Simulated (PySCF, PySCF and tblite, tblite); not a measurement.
# C₆H₁₃N: a path driven as ring inversion, and NMR exchange

How fast is ring inversion in C₆H₁₃N (`C[C@H]1CCN(C)C1`), and when do the exchanging lines merge?

Programs: PySCF 2.14.0 with density-fitted response routines of our own, and tblite 0.8.0. All values are computed, except where a source is named. Atoms count from 0 throughout.

## 1. The starting structure

20 atoms, charge 0, multiplicity 1; geometry from: force field or distance geometry start.

Bonds of the start (Å): C0–C1 1.53, C0–H7 1.10, C0–H8 1.09, C0–H9 1.10, C1–C2 1.54, C1–C6 1.52, C1–H10 1.10, C2–C3 1.54, C2–H11 1.09, C2–H12 1.10, C3–H13 1.10, C3–H14 1.10, C3–N4 1.45, C5–H15 1.10, C5–H16 1.09, C5–H17 1.09, C6–H18 1.09, C6–H19 1.10, N4–C5 1.46, N4–C6 1.47.

## 2. GFN2-xTB relaxation, start minimum

Job settings and geometry (Å):

```
{"job": {"xc": "GFN2-xTB", "basis": "xTB", "kind": "relax"}, "charge": 0, "multiplicity": 1}
C      2.302600     0.330700    -0.370500
C      1.145800    -0.559300     0.089300
C      0.558700    -0.061000     1.421200
C     -0.920600     0.213500     1.106000
N     -0.921600     0.450200    -0.319500
C     -2.261700     0.384900    -0.902900
C     -0.023400    -0.560900    -0.884900
H      3.110600     0.346700     0.371100
H      2.710000    -0.033700    -1.316000
H      1.957800     1.365200    -0.516500
H      1.532000    -1.584900     0.222300
H      1.037900     0.858300     1.759900
H      0.649500    -0.801700     2.223300
H     -1.512300    -0.677700     1.374900
H     -1.302700     1.072000     1.681200
H     -2.900400     1.159800    -0.450500
H     -2.733500    -0.584200    -0.736400
H     -2.219700     0.569400    -1.978500
H      0.279200    -0.323900    -1.900200
H     -0.493200    -1.552800    -0.876300
```

Command:

```console
$ OMP_NUM_THREADS=1 python ens_run.py task.json out
```

One launch serves the whole session.

The log of the run:

```text
step      E/eV     max force
  0    -609.71234    1.044
  1    -609.74963    0.317
  2    -609.75674    0.236
  3    -609.76293    0.180
  4    -609.76642    0.193
  5    -609.76948    0.131
  6    -609.77093    0.099
  7    -609.77193    0.079
  8    -609.77258    0.056
  9    -609.77297    0.050
 10    -609.77323    0.054
 11    -609.77352    0.055
 12    -609.77387    0.052
 13    -609.77422    0.042
 14    -609.77449    0.034
 15    -609.77472    0.033
 16    -609.77492    0.040
 17    -609.77509    0.033
 18    -609.77520    0.022
 19    -609.77528    0.020
 20    -609.77535    0.023
 21    -609.77542    0.021
 22    -609.77547    0.015
 23    -609.77551    0.013
 24    -609.77554    0.015
 25    -609.77557    0.015
 26    -609.77560    0.014
 27    -609.77565    0.016
 28    -609.77571    0.020
 29    -609.77579    0.029
 30    -609.77589    0.028
 31    -609.77598    0.024
 32    -609.77608    0.025
 33    -609.77616    0.024
 34    -609.77623    0.020
 35    -609.77628    0.016
 36    -609.77632    0.014
 37    -609.77635    0.012
 38    -609.77637    0.009
 39    -609.77639    0.006
 40    -609.77640    0.007
 41    -609.77641    0.007
 42    -609.77641    0.006
 43    -609.77642    0.006
 44    -609.77642    0.006
 45    -609.77643    0.006
 46    -609.77643    0.004
 47    -609.77643    0.004
 48    -609.77644    0.004
 49    -609.77644    0.004
 50    -609.77644    0.004
 51    -609.77645    0.004
 52    -609.77645    0.003
```

Hardware: 1 thread of Arm Neoverse V1, shared host.

Gain 0.064 eV; displacement 0.04 Å root mean square.

## 3. Relaxed scan, ring torsion 1 driven

Job settings and geometry (Å):

```
{"job": {"xc": "GFN2-xTB", "basis": "xTB", "coordinate": [["t", [1, 2, 3, 4], 1.0]], "kind": "drive"}, "charge": 0, "multiplicity": 1}
C      2.284957     0.334625    -0.381405
C      1.165125    -0.574843     0.111264
C      0.557853    -0.062968     1.435397
C     -0.918968     0.179596     1.118573
N     -0.929249     0.420608    -0.311366
C     -2.243043     0.406633    -0.900839
C     -0.026474    -0.574911    -0.856719
H      3.082571     0.391346     0.356487
H      2.705301    -0.045102    -1.310394
H      1.896800     1.334568    -0.557355
H      1.558200    -1.588116     0.227839
H      1.037298     0.870444     1.726643
H      0.679909    -0.777413     2.248000
H     -1.521639    -0.709463     1.381957
H     -1.330816     1.041509     1.646796
H     -2.846873     1.190255    -0.444693
H     -2.760652    -0.558823    -0.766030
H     -2.157230     0.607955    -1.967987
H      0.260567    -0.300852    -1.873317
H     -0.498785    -1.574369    -0.885889
```

The log of the run:

```text
point  coordinate     E/eV
  0    -12.900     -609.76751
  1     -0.100     -609.76933
  2     12.500     -609.75796
  3     25.100     -609.73411
```

Hardware: 1 thread of Arm Neoverse V1, shared host.

The highest point is number 3, 0.8 kcal/mol above the first.

## 4. Relaxed scan, ring torsion 3 driven

Job settings and geometry (Å):

```
{"job": {"xc": "GFN2-xTB", "basis": "xTB", "coordinate": [["t", [3, 4, 6, 1], 1.0]], "kind": "drive"}, "charge": 0, "multiplicity": 1}
C      2.252580     0.362950    -0.390145
C      1.169906    -0.587311     0.108529
C      0.558477    -0.100342     1.439990
C     -0.905725     0.205486     1.111327
N     -0.909719     0.415253    -0.324028
C     -2.223789     0.418904    -0.912832
C     -0.029197    -0.611069    -0.847044
H      3.058991     0.438072     0.336325
H      2.670633     0.006985    -1.329447
H      1.827854     1.350611    -0.549383
H      1.595820    -1.588283     0.213680
H      1.068837     0.799964     1.778421
H      0.638184    -0.850772     2.225061
H     -1.549824    -0.647664     1.394145
H     -1.277398     1.097472     1.619366
H     -2.806820     1.230772    -0.479347
H     -2.766142    -0.528628    -0.750449
H     -2.132968     0.587280    -1.985283
H      0.249873    -0.376124    -1.875509
H     -0.513803    -1.605052    -0.834829
```

The log of the run:

```text
point  coordinate     E/eV
  0    -30.200     -609.73160
  1    -15.100     -609.76083
  2     -0.800     -609.74823
  3     13.700     -609.73141
  4     28.200     -609.71773
  5     42.300     -609.74660
```

Hardware: 1 thread of Arm Neoverse V1, shared host.

The highest point is number 4, 0.3 kcal/mol above the first.

## 5. Nudged elastic band, leg 1

Job settings and geometry (Å):

```
{"job": {"xc": "GFN2-xTB", "basis": "xTB", "kind": "neb"}, "charge": 0, "multiplicity": 1}
C      2.284957     0.334625    -0.381405
C      1.165125    -0.574843     0.111264
C      0.557853    -0.062968     1.435397
C     -0.918968     0.179596     1.118573
N     -0.929249     0.420608    -0.311366
C     -2.243043     0.406633    -0.900839
C     -0.026474    -0.574911    -0.856719
H      3.082571     0.391346     0.356487
H      2.705301    -0.045102    -1.310394
H      1.896800     1.334568    -0.557355
H      1.558200    -1.588116     0.227839
H      1.037298     0.870444     1.726643
H      0.679909    -0.777413     2.248000
H     -1.521639    -0.709463     1.381957
H     -1.330816     1.041509     1.646796
H     -2.846873     1.190255    -0.444693
H     -2.760652    -0.558823    -0.766030
H     -2.157230     0.607955    -1.967987
H      0.260567    -0.300852    -1.873317
H     -0.498785    -1.574369    -0.885889
```

The log of the run:

```text
image   E - E0 / eV
  0       0.0000
  1       0.0046
  2       0.0016
  3       0.0328
  4       0.0252
  5       0.0549
  6       0.0181
```

Hardware: 1 thread of Arm Neoverse V1, shared host.

The highest point is number 5, 1.3 kcal/mol above the first.

## 6. Saddle search, leg 1

Job settings and geometry (Å):

```
{"job": {"xc": "GFN2-xTB", "basis": "xTB", "kind": "saddle"}, "charge": 0, "multiplicity": 1}
C      2.410198    -0.299401    -0.315599
C      0.925440    -0.390439    -0.007526
C      0.517834     0.271630     1.309388
C     -0.982230     0.542358     1.124318
N     -1.246838     0.575087    -0.318963
C     -2.270440    -0.359521    -0.730873
C      0.032712     0.375494    -0.991609
H      2.988771    -0.813170     0.449257
H      2.628157    -0.757451    -1.277959
H      2.728918     0.740510    -0.348764
H      0.622372    -1.443455     0.004692
H      1.061568     1.210469     1.423955
H      0.716332    -0.352050     2.179219
H     -1.575428    -0.244003     1.603063
H     -1.274189     1.500242     1.565160
H     -3.197235    -0.118992    -0.210998
H     -2.016604    -1.411610    -0.524081
H     -2.441301    -0.246201    -1.800729
H      0.472682     1.360095    -1.189228
H     -0.100720    -0.139590    -1.942724
```

The log of the run:

```text
step      E/eV     max force
  0    -609.72152   0.0079
  1    -609.72078   0.0624
  2    -609.72139   0.0145
  3    -609.72110   0.0173
  4    -609.72100   0.0127
  5    -609.72102   0.0071
  6    -609.72102   0.0000
lowest wavenumbers (cm-1): -62.7 126.5 210.3 219.0 276.2 357.3
```

Hardware: 1 thread of Arm Neoverse V1, shared host.

Point group C1; 1 imaginary mode, 63i cm⁻¹, carried by C5, C3, C2, H13. Steps downhill from it reached both ends.

## 7. Shieldings, start: BP86/pcSseg-1

Job settings and geometry (Å):

```
{"job": {"kind": "nmr", "xc": "BP86", "basis": "pcSseg-1", "pop": false}, "charge": 0, "multiplicity": 1}
C      2.284957     0.334625    -0.381405
C      1.165125    -0.574843     0.111264
C      0.557853    -0.062968     1.435397
C     -0.918968     0.179596     1.118573
N     -0.929249     0.420608    -0.311366
C     -2.243043     0.406633    -0.900839
C     -0.026474    -0.574911    -0.856719
H      3.082571     0.391346     0.356487
H      2.705301    -0.045102    -1.310394
H      1.896800     1.334568    -0.557355
H      1.558200    -1.588116     0.227839
H      1.037298     0.870444     1.726643
H      0.679909    -0.777413     2.248000
H     -1.521639    -0.709463     1.381957
H     -1.330816     1.041509     1.646796
H     -2.846873     1.190255    -0.444693
H     -2.760652    -0.558823    -0.766030
H     -2.157230     0.607955    -1.967987
H      0.260567    -0.300852    -1.873317
H     -0.498785    -1.574369    -0.885889
```

The log of the run:

```text
coarse grid: 15640 points
cycle   1  E = -291.0024297434  dE =  5.202e-01  |g| = 6.007e-01  |ddm| = 3.875e+00
cycle   2  E = -290.8477958487  dE =  1.546e-01  |g| = 9.773e-01  |ddm| = 1.777e+00
cycle   3  E = -291.1016259824  dE = -2.538e-01  |g| = 1.400e-01  |ddm| = 1.262e+00
cycle   4  E = -291.1053235280  dE = -3.698e-03  |g| = 4.774e-02  |ddm| = 1.620e-01
cycle   5  E = -291.1057650290  dE = -4.415e-04  |g| = 9.609e-03  |ddm| = 4.372e-02
cycle   6  E = -291.1057791072  dE = -1.408e-05  |g| = 5.111e-03  |ddm| = 1.342e-02
cycle   7  E = -291.1057838129  dE = -4.706e-06  |g| = 6.465e-04  |ddm| = 4.498e-03
final grid: 148080 points
cycle   8  E = -291.1638230322  dE = -8.190e-05  |g| = 7.038e-03  |ddm| = 4.295e-02
cycle   9  E = -291.1638057702  dE =  1.726e-05  |g| = 1.069e-02  |ddm| = 1.541e-02
cycle  10  E = -291.1638357579  dE = -2.999e-05  |g| = 6.943e-04  |ddm| = 9.709e-03
cycle  11  E = -291.1638357978  dE = -3.985e-08  |g| = 3.182e-04  |ddm| = 9.724e-04
cycle  12  E = -291.1638358654  dE = -6.764e-08  |g| = 6.401e-05  |ddm| = 3.068e-04
cycle  13  E = -291.1638358661  dE = -6.265e-10  |g| = 3.241e-05  |ddm| = 8.446e-05
cycle  14  E = -291.1638358663  dE = -2.300e-10  |g| = 4.343e-06  |ddm| = 3.315e-05
converged SCF energy = -291.1638358663

GIAO shielding tensors (ppm)
atom      isotropic    diamagn.    paramagn.     s11        s22        s33       span
  0 C      155.269     246.978     -91.709    132.774    152.766    180.268     47.494
  1 C      144.281     248.774    -104.493    117.693    156.377    158.773     41.080
  2 C      144.106     249.634    -105.528    115.517    147.582    169.219     53.702
  3 C      118.857     249.190    -130.332     83.636    108.120    164.816     81.181
  4 N      197.567     324.181    -126.614    138.793    221.573    232.335     93.543
  5 C      137.418     245.391    -107.974    101.673    127.953    182.628     80.955
  6 C      112.339     249.749    -137.411     83.352    103.731    149.933     66.581
  7 H       30.713      29.246       1.467     26.281     28.478     37.379     11.099
  8 H       30.612      29.567       1.045     26.050     27.994     37.791     11.740
  9 H       30.390      31.095      -0.705     26.410     29.984     34.778      8.368
 10 H       29.551      32.283      -2.732     25.927     27.453     35.274      9.347
 11 H       30.250      31.951      -1.701     25.651     29.581     35.519      9.868
 12 H       29.676      30.864      -1.188     25.665     27.583     35.782     10.117
 13 H       29.804      31.662      -1.858     25.041     29.346     35.025      9.984
 14 H       28.597      31.054      -2.457     24.686     26.548     34.557      9.871
 15 H       28.994      29.065      -0.071     24.463     26.320     36.200     11.738
 16 H       30.044      29.366       0.677     26.858     27.233     36.039      9.182
 17 H       29.037      29.461      -0.424     24.425     26.486     36.202     11.777
 18 H       29.123      32.982      -3.859     25.321     28.076     33.973      8.652
 19 H       29.625      32.539      -2.915     25.457     29.299     34.119      8.662
```

Wall time 40 s (1 thread of Arm Neoverse V1, shared host); peak memory 0.65 GiB.

Key values: HOMO -4.85 eV, LUMO 0.67 eV; dipole 0.47 D.

## 8. Shieldings, saddle of leg 1: BP86/pcSseg-1

Job settings and geometry (Å):

```
{"job": {"kind": "nmr", "xc": "BP86", "basis": "pcSseg-1", "pop": false}, "charge": 0, "multiplicity": 1}
C      2.403427    -0.290400    -0.319843
C      0.917485    -0.393279    -0.019308
C      0.504805     0.239102     1.311633
C     -0.981505     0.584016     1.112584
N     -1.253195     0.576546    -0.329081
C     -2.254851    -0.392831    -0.715727
C      0.030109     0.390979    -0.995073
H      2.982152    -0.821071     0.433282
H      2.625716    -0.723382    -1.292856
H      2.718777     0.751066    -0.326662
H      0.618446    -1.447187    -0.032223
H      1.086256     1.147281     1.475950
H      0.658384    -0.425453     2.160251
H     -1.620941    -0.142755     1.621898
H     -1.214737     1.575432     1.512711
H     -3.186178    -0.158439    -0.200988
H     -1.978729    -1.433262    -0.482754
H     -2.429658    -0.310497    -1.787826
H      0.470052     1.379748    -1.169172
H     -0.095813    -0.105614    -1.956796
```

The log of the run:

```text
coarse grid: 15640 points
cycle   1  E = -290.9984063760  dE =  5.097e-01  |g| = 5.982e-01  |ddm| = 3.864e+00
cycle   2  E = -290.8703860204  dE =  1.280e-01  |g| = 9.213e-01  |ddm| = 1.715e+00
cycle   3  E = -291.0985616702  dE = -2.282e-01  |g| = 1.064e-01  |ddm| = 1.145e+00
cycle   4  E = -291.1006222498  dE = -2.061e-03  |g| = 4.205e-02  |ddm| = 1.335e-01
cycle   5  E = -291.1009767445  dE = -3.545e-04  |g| = 9.341e-03  |ddm| = 4.498e-02
cycle   6  E = -291.1009910398  dE = -1.430e-05  |g| = 4.652e-03  |ddm| = 1.552e-02
cycle   7  E = -291.1009959177  dE = -4.878e-06  |g| = 6.005e-04  |ddm| = 4.837e-03
final grid: 148080 points
cycle   8  E = -291.1578436363  dE = -8.570e-05  |g| = 6.670e-03  |ddm| = 4.825e-02
cycle   9  E = -291.1578275622  dE =  1.607e-05  |g| = 1.019e-02  |ddm| = 1.541e-02
cycle  10  E = -291.1578549606  dE = -2.740e-05  |g| = 5.925e-04  |ddm| = 9.575e-03
cycle  11  E = -291.1578550722  dE = -1.116e-07  |g| = 3.104e-04  |ddm| = 8.334e-04
cycle  12  E = -291.1578550939  dE = -2.165e-08  |g| = 5.094e-05  |ddm| = 3.074e-04
cycle  13  E = -291.1578550943  dE = -4.267e-10  |g| = 2.633e-05  |ddm| = 7.915e-05
converged SCF energy = -291.1578550943

GIAO shielding tensors (ppm)
atom      isotropic    diamagn.    paramagn.     s11        s22        s33       span
  0 C      163.139     245.431     -82.291    144.646    160.593    184.179     39.532
  1 C      146.617     249.394    -102.776    120.387    153.557    165.908     45.520
  2 C      141.515     251.111    -109.596    107.011    147.382    170.152     63.140
  3 C      121.663     247.463    -125.800     83.824    112.007    169.160     85.336
  4 N      212.692     325.035    -112.343    135.111    238.569    264.396    129.285
  5 C      131.839     246.884    -115.045     99.394    116.994    179.129     79.735
  6 C      111.887     249.039    -137.152     76.218    108.101    151.341     75.123
  7 H       30.319      28.768       1.551     25.803     28.009     37.146     11.343
  8 H       30.589      29.152       1.437     25.769     28.239     37.760     11.991
  9 H       31.213      30.236       0.977     27.488     29.352     36.798      9.310
 10 H       29.602      33.451      -3.849     25.713     29.101     33.993      8.281
 11 H       30.492      32.748      -2.256     25.547     30.043     35.885     10.338
 12 H       29.646      31.681      -2.035     25.794     27.843     35.302      9.508
 13 H       29.225      31.881      -2.656     24.203     29.062     34.410     10.207
 14 H       28.097      30.063      -1.966     23.019     26.875     34.397     11.379
 15 H       29.238      29.199       0.039     24.972     26.491     36.250     11.278
 16 H       29.188      31.258      -2.069     24.559     27.588     35.418     10.859
 17 H       29.209      29.591      -0.382     24.827     26.498     36.302     11.475
 18 H       28.982      32.606      -3.625     23.570     28.921     34.454     10.883
 19 H       29.037      33.011      -3.974     24.853     29.174     33.085      8.232
```

Wall time 36 s (1 thread of Arm Neoverse V1, shared host); peak memory 0.76 GiB.

This run: HOMO -4.48 eV, LUMO 0.60 eV; dipole 0.99 D.

## 9. Shieldings, end: BP86/pcSseg-1

Job settings and geometry (Å):

```
{"job": {"kind": "nmr", "xc": "BP86", "basis": "pcSseg-1", "pop": false}, "charge": 0, "multiplicity": 1}
C      2.366650    -0.057360    -0.265001
C      0.901941    -0.447670    -0.124850
C      0.316816    -0.122837     1.262819
C     -0.844182     0.849274     0.966237
N     -1.263777     0.599855    -0.403917
C     -2.208011    -0.493746    -0.519269
C     -0.009449     0.346883    -1.093114
H      2.983695    -0.635723     0.419689
H      2.712877    -0.244118    -1.279605
H      2.501742     0.999558    -0.044193
H      0.805711    -1.517690    -0.331544
H      1.057548     0.335456     1.915712
H     -0.054133    -1.022777     1.753631
H     -1.680208     0.738861     1.655815
H     -0.486970     1.882092     1.016246
H     -3.112933    -0.232696     0.028330
H     -1.829325    -1.450822    -0.134418
H     -2.468521    -0.620444    -1.569472
H      0.449146     1.316757    -1.309576
H     -0.180928    -0.171745    -2.035492
```

The log of the run:

```text
coarse grid: 15640 points
cycle   1  E = -290.9973004812  dE =  5.058e-01  |g| = 5.994e-01  |ddm| = 3.880e+00
cycle   2  E = -290.8697669328  dE =  1.275e-01  |g| = 9.224e-01  |ddm| = 1.643e+00
cycle   3  E = -291.0976553747  dE = -2.279e-01  |g| = 1.037e-01  |ddm| = 1.086e+00
cycle   4  E = -291.0996337596  dE = -1.978e-03  |g| = 3.886e-02  |ddm| = 1.270e-01
cycle   5  E = -291.0999410833  dE = -3.073e-04  |g| = 9.399e-03  |ddm| = 4.083e-02
cycle   6  E = -291.0999554169  dE = -1.433e-05  |g| = 4.516e-03  |ddm| = 1.451e-02
cycle   7  E = -291.0999599975  dE = -4.581e-06  |g| = 5.996e-04  |ddm| = 4.816e-03
final grid: 148080 points
cycle   8  E = -291.1581125758  dE = -8.436e-05  |g| = 7.265e-03  |ddm| = 4.658e-02
cycle   9  E = -291.1580922713  dE =  2.030e-05  |g| = 1.130e-02  |ddm| = 1.652e-02
cycle  10  E = -291.1581260198  dE = -3.375e-05  |g| = 7.241e-04  |ddm| = 1.042e-02
cycle  11  E = -291.1581261315  dE = -1.117e-07  |g| = 2.765e-04  |ddm| = 9.866e-04
cycle  12  E = -291.1581261221  dE =  9.371e-09  |g| = 5.023e-05  |ddm| = 2.562e-04
cycle  13  E = -291.1581261227  dE = -5.857e-10  |g| = 1.139e-05  |ddm| = 5.705e-05
converged SCF energy = -291.1581261227

GIAO shielding tensors (ppm)
atom      isotropic    diamagn.    paramagn.     s11        s22        s33       span
  0 C      160.005     246.036     -86.031    147.751    152.116    180.147     32.397
  1 C      147.702     249.855    -102.153    112.485    157.635    172.987     60.502
  2 C      147.552     250.628    -103.076    108.217    151.285    183.152     74.936
  3 C      122.299     249.119    -126.820     82.479    116.658    167.760     85.281
  4 N      191.469     323.583    -132.115    132.532    201.391    240.483    107.951
  5 C      135.384     248.239    -112.855    101.352    123.156    181.644     80.292
  6 C      112.423     249.097    -136.674     73.318    110.517    153.436     80.118
  7 H       30.245      29.060       1.184     25.607     27.867     37.261     11.654
  8 H       30.702      29.267       1.435     25.781     28.369     37.956     12.175
  9 H       31.093      30.744       0.349     27.378     29.628     36.273      8.895
 10 H       29.170      33.202      -4.032     25.453     27.669     34.387      8.934
 11 H       30.695      32.360      -1.665     26.017     29.771     36.296     10.279
 12 H       29.284      32.096      -2.813     25.393     27.381     35.078      9.686
 13 H       28.950      31.465      -2.515     24.539     27.696     34.615     10.077
 14 H       28.600      31.376      -2.776     23.084     27.586     35.131     12.047
 15 H       29.334      29.641      -0.308     25.129     26.620     36.252     11.122
 16 H       29.139      31.759      -2.620     24.473     27.356     35.589     11.116
 17 H       29.291      29.917      -0.627     25.091     26.674     36.106     11.015
 18 H       29.206      32.427      -3.221     23.534     29.573     34.511     10.977
 19 H       28.774      32.569      -3.795     24.781     28.407     33.136      8.355
```

It took 37 s on 1 thread of Arm Neoverse V1, shared host; peak memory 0.76 GiB.

This run: HOMO -4.70 eV, LUMO 0.49 eV; dipole 0.94 D.

(Part 1 of 2 ends here.)
